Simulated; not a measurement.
# Sc3Pd: one candidate structure

Aim: relax Sc3Pd from this start, TiAl3 (D0_22) type (I4/mmm, No. 139), and see where it ends.

Program: an electronic-structure code. Level of theory: DFT PBE, scalar-relativistic, plane waves, PAW. These are calculated values, not measurements.

**1. The system as given**

It takes space group I4/mmm (No. 139, tetragonal). Conventional cell: a = 4.019 Å, b = 4.019 Å, c = 8.976 Å, α = 90.00°, β = 90.00°, γ = 90.00°. Sc (site symmetry 4/mmm) has 4 Pd at 2.84 Å and 8 Sc at 3.01 Å as nearest neighbours. Around Sc (site symmetry -4m2) lie 8 Sc at 2.84 to 3.01 Å and 4 Pd at 3.01 Å. Around Pd (site symmetry 4/mmm) lie 12 Sc at 2.84 to 3.01 Å.

Coordinates:

```xyz
4
Lattice="-2.0093 2.0093 4.4882 2.0093 -2.0093 4.4882 2.0093 2.0093 -4.4882" Properties=species:S:1:pos:R:3 pbc="T T T"
Sc    0.0000    0.0000    4.4882
Sc    2.0093    0.0000    2.2441
Sc    0.0000    2.0093    2.2441
Pd    0.0000    0.0000    0.0000
```

This is candidate A: TiAl3 (D0_22) type (I4/mmm, No. 139).

**2. A first look at the start (candidate A)**

Contents of input.yaml:

```yaml
crystal:
  lattice:
    - [-2.0092514153, 2.0092514153, 4.4881979666]
    - [2.0092514153, -2.0092514153, 4.4881979666]
    - [2.0092514153, 2.0092514153, -4.4881979666]
  atoms:
    - { symbol: Sc, position: [0.5, 0.5, 0.0] }
    - { symbol: Sc, position: [0.25, 0.75, 0.5] }
    - { symbol: Sc, position: [0.75, 0.25, 0.5] }
    - { symbol: Pd, position: [0.0, 0.0, 0.0] }
basis:
  ecutwfc: 420
kpoints:
  mp_grid: { grid: [6, 6, 6] }
hamiltonian:
  xc: pbe
scf:
  occupations: { method: gaussian, width: 0.1 }
  lower_state_search: "off"
output:
  forces: true
  stress: true
  eigenvalues: true
```

The run is started by

```console
$ dft run input.yaml --threads 1 --pin off --max-ram 2560MiB --backend cpu --events-out ev --progress --plain --runs-dir out
```

Output, cut to the lines that bear on the results:

```text
Warning: RAYON_NUM_THREADS=1 ignored (pool sized by the plan → 1); use --threads N
[...]
Pseudopotentials: kind: paw
Pseudopotential: Sc, paw, valence charge 11, recommended cutoff 420 eV (normal), Sc.paw
Pseudopotential: Pd, paw, valence charge 18, recommended cutoff 420 eV (normal), Pd.paw
Functional definition: PBE
[...]
Crystal: 4 atoms, lattice volume = 72.477 Å³
Basis set: ecut = 420 eV, 1387 PW (Γ), exchange–correlation on 72×72×72 points (8 copies of the dense FFT grid, shifted against one another)
Bands: 31, of which v1, the nominal top of the filled ones, is band 26 counted from 1 (25 counted from 0)
Symmetry: 16 space group operations
Space group: I4/mmm (ITA 139), of the structure as read, at distance tolerance 4.2e-5 Å
[...]
SCF converged after 7 iterations
Free energy (F): -13380.940470 eV
[...]
E sigma→0 (E₀):  -13380.924130 eV
Entropy (-TS):   -0.032681 eV (-8.170 meV/atom)
Fermi energy:    14.191362 eV
[...]
--- Forces (eV/Å), atoms counted from 1 ---
  atom   1  Sc     0.00000000     0.00000000     0.00000000
  atom   2  Sc    -0.00000000     0.00000000     0.00000000
  atom   3  Sc     0.00000000     0.00000000     0.00000000
  atom   4  Pd     0.00000000     0.00000000     0.00000000
[...]
--- Stress (GPa, compression-positive) ---
       11.341910      -0.000000       0.000000
       -0.000000      11.341910       0.000000
        0.000000       0.000000      16.256849
  P = ⅓ Tr σ = 12.9802 GPa (129.802 kbar)
--- Band table (eV; the first three rows and the last of 30) ---
[...]
```

Run time: 1.9 s. Hardware: 1 thread of Intel Xeon 6975P-C (Granite Rapids), shared host; peak memory 0.4 GiB.

From the probe: pressure 13.0 GPa, largest force 0.00 eV/Å, gap on this mesh none (metal). With stress or forces this large, a rough relaxation on a coarse mesh goes ahead of the careful one.

**3. A loose first relaxation (candidate A)**

input.yaml: that of step 2 with these lines changed.

```diff
@@ -23 +23,6 @@
   eigenvalues: true
+relax:
+  adjacent_minimum: "off"
+  f_tol: 0.04
+  max_steps: 70
+  cell: { stress_tol: 0.4 }
```

The run is started by

```console
$ dft run input.yaml --threads 1 --pin off --max-ram 2560MiB --backend cpu --events-out ev --progress --plain --runs-dir out
```

Output:

```text
Warning: RAYON_NUM_THREADS=1 ignored (pool sized by the plan → 1); use --threads N
Engine: dft, x86_64-unknown-linux-gnu
[... 4 set-up lines as earlier in the session ...]
  parameter kappa = 0.804
  parameter beta = 0.06672455060314922
  exchange = pbe_x(kappa = kappa, mu = beta*pi^2/3)
  correlation = pbe_c(beta = beta)
Crystal: 4 atoms, lattice volume = 72.477 Å³
Basis set: ecut = 420 eV, 1387 PW (Γ), exchange–correlation on 72×72×72 points (8 copies of the dense FFT grid, shifted against one another)
Bands: 31, of which v1, the nominal top of the filled ones, is band 26 counted from 1 (25 counted from 0)
[... 2 set-up lines as earlier in the session ...]
k-points: 30 of 216
Non-local potential: Sc, projectors of the file, l = 0: 3, l = 1: 2, l = 2: 3, l = 3: 1
Non-local potential: Pd, projectors of the file, l = 0: 2, l = 1: 2, l = 2: 2, l = 3: 1
PAW form: soft (Blöchl's): semilocal exchange-correlation on the pseudo side does not see the compensation charge
PAW one-centre angular grid: Sc, 590 points (default); XC on 64 Gauss nodes
PAW one-centre angular grid: Pd, 590 points (default); XC on 64 Gauss nodes
Initial density: superposition of atomic densities (neutral atoms: chi_scale 0, normalization atom), corrected by the library's trained network
Initial wavefunctions: pseudopotential atomic-orbital guess
Functional: x = pbe(κ = 0.804, μ = 0.2195149727645171), c = pbe(β = 0.06672455060314922)
SCF iter   1: F=—  HF=-13380.948213 eV  |F-HF|=—  |Δ(HF+E_count)|=         —  Δρ=7.82e-3  dr2=7.02e-2  ethr=1.77e-3  ⟨swp⟩=4.0  Hψ=3155  notcnv=0
preconditioner: auto → Kerker (q_TF=auto, 2.573 Å⁻¹)  [metal: Δε(μ)=0.013 eV  Ē_g=3.682 eV  σ=0.100 eV  W_gap=0.07  n_scr=14 (ndim 8)  ℏωp=19.0 eV  f_vac=0.000  D(μ)=6.65/eV (n_scr^D=76)]
SCF iter   2: F=—  HF=-13380.940245 eV  |F-HF|=—  |Δ(HF+E_count)|=   7.97e-3  Δρ=3.12e-3  dr2=3.77e-3  ethr=1.38e-4  ⟨swp⟩=2.0  Hψ=1322  notcnv=0  defer=6
SCF iter   3: F=—  HF=-13380.940384 eV  |F-HF|=—  |Δ(HF+E_count)|=   1.39e-4  Δρ=1.76e-3  dr2=1.36e-3  ethr=7.39e-6  ⟨swp⟩=1.9  Hψ=1013  notcnv=0  defer=6
SCF iter   4: F=—  HF=-13380.940548 eV  |F-HF|=—  |Δ(HF+E_count)|=   1.64e-4  Δρ=1.07e-3  dr2=8.08e-4  ethr=2.66e-6  ⟨swp⟩=2.0  Hψ=1100  notcnv=0  defer=6
SCF iter   5: F=—  HF=-13380.940474 eV  |F-HF|=—  |Δ(HF+E_count)|=   7.41e-5  Δρ=2.34e-4  dr2=4.06e-5  ethr=1.58e-6  ⟨swp⟩=2.0  Hψ=1108  notcnv=0  defer=6
SCF iter   6: F=—  HF=-13380.940471 eV  |F-HF|=—  |Δ(HF+E_count)|=   3.30e-6  Δρ=5.55e-5  dr2=2.92e-6  ethr=7.95e-8  ⟨swp⟩=1.0  Hψ=924  notcnv=0  defer=6
SCF iter   7: F=-13380.940470 eV  HF=-13380.940470 eV  |F-HF|=8.38e-9  |Δ(HF+E_count)|=   1.78e-7  Δρ=9.31e-6  dr2=6.21e-8  ethr=1.96e-10  ⟨swp⟩=3.6  Hψ=3112  notcnv=0
SCF 1 converged in 7 iterations: F = -13380.940470 eV  dr2 = 6.21e-8
relax step   1: F+E_penalty+E_count = -13380.94047036 eV  Δ(F+E_penalty+E_count) = +0.000e0 eV  max|allowed force component| = 6.072e-18 eV/Å  Δτ_max = 0.0000 Å  P = +12.980 GPa  Ω = 72.477 Å³  (7 SCF iters, dr2 threshold 1.00e-7 eV, accepted)
Crystal: 4 atoms, lattice volume = 80.563 Å³
Basis set: ecut = 420 eV, 1555 PW (Γ), exchange–correlation on 72×72×72 points (8 copies of the dense FFT grid, shifted against one another)
Initial density: handed on by an earlier stage of this run
Initial wavefunctions: those handed on with the density
SCF iter   1: F=—  HF=-13381.650163 eV  |F-HF|=—  |Δ(HF+E_count)|=         —  Δρ=3.29e-2  dr2=1.99e0  ethr=3.10e-3  ⟨swp⟩=7.7  Hψ=3685  notcnv=0
preconditioner: auto → Kerker (q_TF=auto, 2.528 Å⁻¹)  [metal: Δε(μ)=0.107 eV  Ē_g=3.846 eV  σ=0.100 eV  W_gap=0.45  n_scr=22 (ndim 8)  ℏωp=18.0 eV  f_vac=0.000  D(μ)=5.25/eV (n_scr^D=52)]
SCF iter   2: F=—  HF=-13381.363939 eV  |F-HF|=—  |Δ(HF+E_count)|=   2.86e-1  Δρ=1.46e-2  dr2=1.08e-1  ethr=3.10e-3  ⟨swp⟩=2.0  Hψ=1598  notcnv=0  defer=1
SCF iter   3: F=—  HF=-13381.346302 eV  |F-HF|=—  |Δ(HF+E_count)|=   1.76e-2  Δρ=5.26e-3  dr2=4.21e-2  ethr=2.11e-4  ⟨swp⟩=2.4  Hψ=1754  notcnv=0  defer=1
SCF iter   4: F=—  HF=-13381.337636 eV  |F-HF|=—  |Δ(HF+E_count)|=   8.67e-3  Δρ=2.09e-3  dr2=2.50e-3  ethr=8.26e-5  ⟨swp⟩=2.0  Hψ=1167  notcnv=0  defer=1
SCF iter   5: F=—  HF=-13381.337134 eV  |F-HF|=—  |Δ(HF+E_count)|=   5.02e-4  Δρ=4.46e-4  dr2=1.45e-4  ethr=4.89e-6  ⟨swp⟩=2.2  Hψ=1661  notcnv=0  defer=1
SCF iter   6: F=—  HF=-13381.337114 eV  |F-HF|=—  |Δ(HF+E_count)|=   2.01e-5  Δρ=6.86e-5  dr2=6.32e-6  ethr=2.84e-7  ⟨swp⟩=2.0  Hψ=1635  notcnv=0  defer=1
SCF iter   7: F=—  HF=-13381.337114 eV  |F-HF|=—  |Δ(HF+E_count)|=   4.40e-7  Δρ=1.90e-5  dr2=5.61e-7  ethr=1.24e-8  ⟨swp⟩=2.0  Hψ=1208  notcnv=0  defer=1
SCF iter   8: F=-13381.337114 eV  HF=-13381.337114 eV  |F-HF|=5.64e-9  |Δ(HF+E_count)|=   7.33e-8  Δρ=2.65e-6  dr2=8.11e-9  ethr=7.84e-10  ⟨swp⟩=4.8  Hψ=3048  notcnv=0
SCF 2 converged in 8 iterations: F = -13381.337114 eV  dr2 = 8.11e-9
relax step   2: F+E_penalty+E_count = -13381.33711358 eV  Δ(F+E_penalty+E_count) = -3.966e-1 eV  max|allowed force component| = 2.602e-18 eV/Å  Δτ_max = 0.0000 Å  P = +2.572 GPa  Ω = 80.563 Å³  energy of the carried Pulay correction = -2.010e-3 eV  (8 SCF iters, dr2 threshold 4.00e-7 eV, accepted)
Crystal: 4 atoms, lattice volume = 83.018 Å³
Basis set: ecut = 420 eV, 1653 PW (Γ), exchange–correlation on 72×72×72 points (8 copies of the dense FFT grid, shifted against one another)
iter 1 solved again at ethr=3.43e-4 eV; its pass at ethr=3.10e-3 eV (dr2=1.75e-1 eV) is discarded
SCF iter   1: F=—  HF=-13381.411431 eV  |F-HF|=—  |Δ(HF+E_count)|=         —  Δρ=1.02e-2  dr2=1.76e-1  ethr=3.43e-4  ⟨swp⟩=1.0  Hψ=5277  notcnv=0
preconditioner: auto → Kerker (q_TF=auto, 2.516 Å⁻¹)  [metal: Δε(μ)=0.007 eV  Ē_g=3.408 eV  σ=0.100 eV  W_gap=0.04  n_scr=30 (ndim 8)  ℏωp=17.8 eV  f_vac=0.000  D(μ)=6.56/eV (n_scr^D=76)]
SCF iter   2: F=—  HF=-13381.390657 eV  |F-HF|=—  |Δ(HF+E_count)|=   2.08e-2  Δρ=5.48e-3  dr2=1.93e-2  ethr=3.43e-4  ⟨swp⟩=2.0  Hψ=1361  notcnv=0
SCF iter   3: F=—  HF=-13381.388008 eV  |F-HF|=—  |Δ(HF+E_count)|=   2.65e-3  Δρ=1.63e-3  dr2=2.47e-3  ethr=3.79e-5  ⟨swp⟩=2.0  Hψ=1322  notcnv=0
SCF iter   4: F=—  HF=-13381.387574 eV  |F-HF|=—  |Δ(HF+E_count)|=   4.34e-4  Δρ=3.70e-4  dr2=8.29e-5  ethr=4.85e-6  ⟨swp⟩=2.0  Hψ=1602  notcnv=0
SCF iter   5: F=—  HF=-13381.387574 eV  |F-HF|=—  |Δ(HF+E_count)|=   1.51e-7  Δρ=7.63e-5  dr2=8.00e-6  ethr=1.63e-7  ⟨swp⟩=2.1  Hψ=1168  notcnv=0
SCF iter   6: F=-13381.387574 eV  HF=-13381.387574 eV  |F-HF|=2.22e-8  |Δ(HF+E_count)|=   3.28e-7  Δρ=1.29e-5  dr2=1.51e-7  ethr=7.84e-10  ⟨swp⟩=3.6  Hψ=3235  notcnv=0
SCF 3 converged in 6 iterations: F = -13381.387574 eV  dr2 = 1.51e-7
relax step   3: F+E_penalty+E_count = -13381.38757370 eV  Δ(F+E_penalty+E_count) = -5.046e-2 eV  max|allowed force component| = 6.939e-18 eV/Å  Δτ_max = 0.0000 Å  P = +0.182 GPa  Ω = 83.018 Å³  energy of the carried Pulay correction = -2.577e-3 eV  (6 SCF iters, dr2 threshold 4.00e-7 eV, accepted)
Crystal: 4 atoms, lattice volume = 82.772 Å³
iter 1 solved again at ethr=2.91e-5 eV; its pass at ethr=3.10e-3 eV (dr2=1.48e-2 eV) is discarded
SCF iter   1: F=—  HF=-13381.399816 eV  |F-HF|=—  |Δ(HF+E_count)|=         —  Δρ=2.46e-3  dr2=1.40e-2  ethr=2.91e-5  ⟨swp⟩=1.0  Hψ=4797  notcnv=0
preconditioner: auto → Kerker (q_TF=auto, 2.517 Å⁻¹)  [metal: Δε(μ)=0.027 eV  Ē_g=3.308 eV  σ=0.100 eV  W_gap=0.15  n_scr=30 (ndim 8)  ℏωp=17.8 eV  f_vac=0.000  D(μ)=7.51/eV (n_scr^D=102)]
SCF iter   2: F=—  HF=-13381.398551 eV  |F-HF|=—  |Δ(HF+E_count)|=   1.27e-3  Δρ=1.12e-3  dr2=2.97e-3  ethr=2.75e-5  ⟨swp⟩=1.0  Hψ=930  notcnv=0
SCF iter   3: F=—  HF=-13381.398155 eV  |F-HF|=—  |Δ(HF+E_count)|=   3.96e-4  Δρ=2.87e-4  dr2=1.23e-4  ethr=5.82e-6  ⟨swp⟩=1.7  Hψ=972  notcnv=0
SCF iter   4: F=—  HF=-13381.398119 eV  |F-HF|=—  |Δ(HF+E_count)|=   3.58e-5  Δρ=1.09e-4  dr2=9.81e-6  ethr=2.41e-7  ⟨swp⟩=2.0  Hψ=1193  notcnv=0
SCF iter   5: F=—  HF=-13381.398118 eV  |F-HF|=—  |Δ(HF+E_count)|=   1.50e-6  Δρ=2.29e-5  dr2=5.51e-7  ethr=1.92e-8  ⟨swp⟩=2.0  Hψ=1629  notcnv=0
SCF iter   6: F=-13381.398118 eV  HF=-13381.398118 eV  |F-HF|=2.16e-9  |Δ(HF+E_count)|=   6.82e-9  Δρ=4.60e-6  dr2=1.22e-8  ethr=7.84e-10  ⟨swp⟩=4.0  Hψ=2864  notcnv=0
SCF 4 converged in 6 iterations: F = -13381.398118 eV  dr2 = 1.22e-8
relax step   4: F+E_penalty+E_count = -13381.39811777 eV  Δ(F+E_penalty+E_count) = -1.054e-2 eV  max|allowed force component| = 3.036e-18 eV/Å  Δτ_max = 0.0000 Å  P = +0.312 GPa  Ω = 82.772 Å³  energy of the carried Pulay correction = -2.520e-3 eV  (6 SCF iters, dr2 threshold 4.00e-7 eV, accepted)
Crystal: 4 atoms, lattice volume = 83.104 Å³
iter 1 solved again at ethr=6.08e-6 eV; its pass at ethr=3.10e-3 eV (dr2=3.10e-3 eV) is discarded
SCF iter   1: F=—  HF=-13381.399306 eV  |F-HF|=—  |Δ(HF+E_count)|=         —  Δρ=1.42e-3  dr2=3.23e-3  ethr=6.08e-6  ⟨swp⟩=2.0  Hψ=4699  notcnv=0
preconditioner: auto → Kerker (q_TF=auto, 2.515 Å⁻¹)  [metal: Δε(μ)=0.003 eV  Ē_g=3.329 eV  σ=0.100 eV  W_gap=0.02  n_scr=30 (ndim 8)  ℏωp=17.8 eV  f_vac=0.000  D(μ)=7.37/eV (n_scr^D=102)]
SCF iter   2: F=—  HF=-13381.398947 eV  |F-HF|=—  |Δ(HF+E_count)|=   3.59e-4  Δρ=4.72e-4  dr2=4.07e-4  ethr=6.08e-6  ⟨swp⟩=2.0  Hψ=1026  notcnv=0
SCF iter   3: F=—  HF=-13381.398883 eV  |F-HF|=—  |Δ(HF+E_count)|=   6.34e-5  Δρ=1.56e-4  dr2=4.10e-5  ethr=7.97e-7  ⟨swp⟩=1.9  Hψ=980  notcnv=0
SCF iter   4: F=—  HF=-13381.398852 eV  |F-HF|=—  |Δ(HF+E_count)|=   3.08e-5  Δρ=3.77e-5  dr2=7.83e-7  ethr=8.04e-8  ⟨swp⟩=2.0  Hψ=1167  notcnv=0
iter 5 did not close the SCF: its close was put off for the readings that it lacked (scf_convergence_deferred on its scf_iter line)
SCF iter   5: F=-13381.398852 eV  HF=-13381.398852 eV  |F-HF|=1.18e-8  |Δ(HF+E_count)|=   1.40e-8  Δρ=7.79e-6  dr2=4.48e-8  ethr=1.54e-9  ⟨swp⟩=2.0  Hψ=1572  notcnv=0
SCF iter   6: F=-13381.398852 eV  HF=-13381.398852 eV  |F-HF|=5.42e-10  |Δ(HF+E_count)|=   1.86e-9  Δρ=1.52e-6  dr2=1.75e-9  ethr=8.78e-11  ⟨swp⟩=2.0  Hψ=2806  notcnv=0
SCF 5 converged in 6 iterations: F = -13381.398852 eV  dr2 = 1.75e-9
relax step   5: F+E_penalty+E_count = -13381.39885237 eV  Δ(F+E_penalty+E_count) = -7.346e-4 eV  max|allowed force component| = 1.301e-18 eV/Å  Δτ_max = 0.0000 Å  P = -0.002 GPa  Ω = 83.104 Å³  energy of the carried Pulay correction = -2.595e-3 eV  (6 SCF iters, dr2 threshold 4.00e-7 eV, accepted)
Basis set: ecut = 420 eV, 1653 PW (Γ), exchange–correlation on 80×80×80 points (8 copies of the dense FFT grid, shifted against one another)
Initial wavefunctions: pseudopotential atomic-orbital guess (no wavefunctions were taken with the density)
iter 1 solved again at ethr=2.12e-7 eV; its pass at ethr=3.10e-3 eV (dr2=1.08e-4 eV) is discarded
SCF iter   1: F=—  HF=-13381.402447 eV  |F-HF|=—  |Δ(HF+E_count)|=         —  Δρ=3.36e-4  dr2=9.16e-6  ethr=2.12e-7  ⟨swp⟩=3.0  Hψ=5289  notcnv=0
preconditioner: auto → Kerker (q_TF=auto, 2.515 Å⁻¹)  [metal: Δε(μ)=0.004 eV  Ē_g=3.316 eV  σ=0.100 eV  W_gap=0.03  n_scr=30 (ndim 8)  ℏωp=17.8 eV  f_vac=0.000  D(μ)=7.38/eV (n_scr^D=102)]
SCF iter   2: F=—  HF=-13381.402564 eV  |F-HF|=—  |Δ(HF+E_count)|=   1.17e-4  Δρ=1.71e-4  dr2=2.23e-6  ethr=1.80e-8  ⟨swp⟩=2.0  Hψ=1094  notcnv=0
SCF iter   3: F=—  HF=-13381.402608 eV  |F-HF|=—  |Δ(HF+E_count)|=   4.49e-5  Δρ=2.90e-5  dr2=8.05e-8  ethr=4.36e-9  ⟨swp⟩=2.1  Hψ=1168  notcnv=0
iter 4 did not close the SCF: its close was put off for the readings that it lacked (scf_convergence_deferred on its scf_iter line)
SCF iter   4: F=-13381.402609 eV  HF=-13381.402609 eV  |F-HF|=2.57e-9  |Δ(HF+E_count)|=   8.05e-7  Δρ=2.43e-6  dr2=2.51e-9  ethr=1.58e-10  ⟨swp⟩=2.0  Hψ=1654  notcnv=0
iter 5 did not close the SCF: its close was put off for the readings that it lacked (scf_convergence_deferred on its scf_iter line)
SCF iter   5: F=-13381.402609 eV  HF=-13381.402609 eV  |F-HF|=6.55e-11  |Δ(HF+E_count)|=   3.20e-9  Δρ=6.54e-7  dr2=3.58e-10  ethr=4.92e-12  ⟨swp⟩=2.1  Hψ=1253  notcnv=0
SCF iter   6: F=-13381.402609 eV  HF=-13381.402609 eV  |F-HF|=1.82e-12  |Δ(HF+E_count)|=  6.55e-11  Δρ=1.32e-7  dr2=1.69e-11  ethr=1.00e-12  ⟨swp⟩=2.0  Hψ=2744  notcnv=0
SCF 6 converged in 6 iterations: F = -13381.402609 eV  dr2 = 1.69e-11
relax step   6: F+E_penalty+E_count = -13381.40260925 eV  Δ(F+E_penalty+E_count) = -3.757e-3 eV  max|allowed force component| = 1.301e-18 eV/Å  Δτ_max = 0.0000 Å  P = +0.057 GPa  Ω = 83.104 Å³  stress off target by 1.81e-1 GPa  SCF on the basis re-selected at this cell (its energy is not comparable with the rows above)  (6 SCF iters)
basis re-selected at this cell: Δ(F+E_penalty+E_count) = -3.757e-3 eV, ΔP = +0.060 GPa vs the last step (what re-selecting the basis moved, of the pressure what is left beyond the Pulay correction that the steps carried, after the strain that the cell walked since its last selection, with what the two solves' SCF thresholds leave and, on support functions, any second-order correction that the steps lacked; it is no measure of the basis error at this ecutwfc). The dense FFT grid was sized anew with the basis: this SCF ran on 40×40×40 points, the steps before it on 36×36×36, so part of this shift can come from that change (see relax.cell in the input reference). This SCF's stress stands 1.81e-1 GPa from its target on what of the cell is left free (relax.cell.stress_tol is 4.00e-1 GPa) and its largest allowed force component is 1.30e-18 eV/Å (relax.f_tol is 4.00e-2 eV/Å): within both
SCF converged after 6 iterations
Free energy (F): -13381.402609 eV
Harris-Foulkes:  -13381.402609 eV  (|F-HF|=1.82e-12)
Internal energy: -13381.365719 eV  (E = F + TS)
E sigma→0 (E₀):  -13381.384164 eV
Entropy (-TS):   -0.036890 eV (-9.222 meV/atom)
Fermi energy:    11.995002 eV
--- Per-component energies (eV) ---
  E_band       = -703.811143
  E_kinetic    = 1297.719687
  E_local      = -4808.420921  (includes V_loc(G=0)·N_el)
  E_nonlocal   = 465.524310
  E_hartree    = 1809.844889
  E_xc         = -482.722485
  E_vxc        = -600.425830  (∫ρ·V_xc dr)
  E_paw        = -6616.568677  (= ΣΔE_a)
  E_vpaw       = -677.898429  (= ΣTr[D̂ρ^β])
  E_aug_tail   = 0.000242  (compensation charges beyond the density's cutoff)
  E_ewald      = -5046.742764
  E_smearing   = -0.036890  (= −TS)
  E_closure    = -0.000000  (closes the sum)
  Σ components = -13381.402609   (vs F -13381.402609, Δ=0.00e0)
--- Forces (eV/Å), atoms counted from 1 ---
  atom   1  Sc     0.00000000     0.00000000    -0.00000000
  atom   2  Sc     0.00000000     0.00000000     0.00000000
  atom   3  Sc    -0.00000000     0.00000000     0.00000000
  atom   4  Pd    -0.00000000     0.00000000     0.00000000
  max |Σ_I F_I| component: 1.73e-18 eV/Å
--- Stress (GPa, compression-positive) ---
       -0.004266      -0.000000      -0.000000
       -0.000000      -0.004266       0.000000
       -0.000000       0.000000       0.180618
  P = ⅓ Tr σ = 0.0574 GPa (0.574 kbar)
--- Band table (eV; the first three rows and the last of 30) ---
  k-point 0: bands = ["-72.5515", "-38.2841", "-38.2841", "-38.2088", "-37.5302", "-37.3892", "-37.2392", "-16.2681", "-16.2681", "-16.2306", "-16.1782", "-16.1782", "-15.8441", "-15.8406", "-15.7313", "-15.7313", "6.2671", "8.4328", "8.5258", "8.7270", "9.1965", "9.1965", "10.5721", "11.3267", "11.9594", "12.3290", "12.3290", "12.6414", "13.5061", "13.5061", "13.9122"]
  k-point 1: bands = ["-72.5515", "-38.2867", "-38.2845", "-38.2087", "-37.5243", "-37.3721", "-37.2588", "-16.3184", "-16.1943", "-16.1865", "-16.1752", "-16.1249", "-15.8920", "-15.8493", "-15.8490", "-15.7183", "6.8525", "8.7013", "8.7216", "8.9348", "9.0332", "9.2075", "10.9653", "11.0891", "12.0011", "12.2390", "12.2496", "12.5280", "13.1753", "13.2824", "13.7655"]
  k-point 2: bands = ["-72.5515", "-38.2875", "-38.2852", "-38.2086", "-37.5191", "-37.3357", "-37.2977", "-16.3822", "-16.2268", "-16.2206", "-16.1791", "-16.0866", "-15.8807", "-15.8580", "-15.8306", "-15.6923", "8.2424", "8.6734", "8.8084", "9.0737", "9.2733", "9.2929", "10.4127", "11.7756", "11.9704", "12.0393", "12.3397", "12.5047", "12.5179", "13.1254", "13.5894"]
  k-point 29: bands = ["-72.5515", "-38.2841", "-38.2841", "-38.2099", "-37.5215", "-37.3967", "-37.2393", "-16.3100", "-16.3100", "-16.1313", "-16.1313", "-16.0838", "-15.9956", "-15.8421", "-15.7353", "-15.7353", "7.5589", "8.2302", "8.2368", "8.7823", "8.9535", "8.9535", "9.0048", "10.6017", "11.8646", "12.6503", "12.6503", "12.8271", "13.4046", "14.6996", "15.1885"]
--- Relaxed structure (5 steps of the walk, 5 accepted, 1 SCFs on fresh bases) ---
  F+E_penalty+E_count = -13381.40260925 eV   max|allowed force component| = 1.301e-18 eV/Å   (the final SCF, on the basis selected at the relaxed cell)
  cell:  # Å, volume = 83.1041 Å³
    - [-2.0479230751731405, 2.0479230751731405, 4.9537634845056315]
    - [2.0479230751731405, -2.0479230751731405, 4.9537634845056315]
    - [2.0479230751731405, 2.0479230751731405, -4.9537634845056315]
  atoms:
    - { symbol: Sc, position: [0.5, 0.5, -1.5340422758501104e-35] }
    - { symbol: Sc, position: [0.24999999999999994, 0.7500000000000001, 0.5000000000000001] }
    - { symbol: Sc, position: [0.7500000000000001, 0.24999999999999994, 0.5000000000000001] }
    - { symbol: Pd, position: [-2.3084899433527332e-35, 3.6823293542029083e-35, 2.3963277190222566e-35] }
```

Run time: 13 s. Hardware: 1 thread of Intel Xeon 6975P-C (Granite Rapids), shared host; peak memory 0.44 GiB.

Step by step:

| step | energy from step 1 (eV/cell) | largest force component (eV/Å) | pressure (GPa) | volume (Å³) |
| --- | --- | --- | --- | --- |
| 1 | 0.0000 | 0.0000 | 12.98 | 72.48 |
| 2 | -0.3966 | 0.0000 | 2.57 | 80.56 |
| 3 | -0.4471 | 0.0000 | 0.18 | 83.02 |
| 4 | -0.4576 | 0.0000 | 0.31 | 82.77 |
| 5 | -0.4584 | 0.0000 | 0.00 | 83.10 |
| 6 | -0.4621 | 0.0000 | 0.06 | 83.10 |

Step 1 is the start. Step 6 repeats the geometry before it on a plane-wave basis chosen anew for that cell, so its energy need not be comparable with the rows above.

Lengths and angles in the start's conventional setting:

|  | before | after | change |
| --- | --- | --- | --- |
| a (Å) | 4.019 | 4.096 | +1.9 % |
| b (Å) | 4.019 | 4.096 | +1.9 % |
| c (Å) | 8.976 | 9.908 | +10.4 % |
| volume (Å³/atom) | 18.12 | 20.78 | +14.7 % |
| shortest distance (Å) | 2.842 | 2.896 | +1.9 % |
| space group (0.01 Å) | I4/mmm | I4/mmm | same |

Forces and stress were held to the start's 16 operations: a distortion of lower symmetry was not tested.

(Continued in part 2 of 2.)
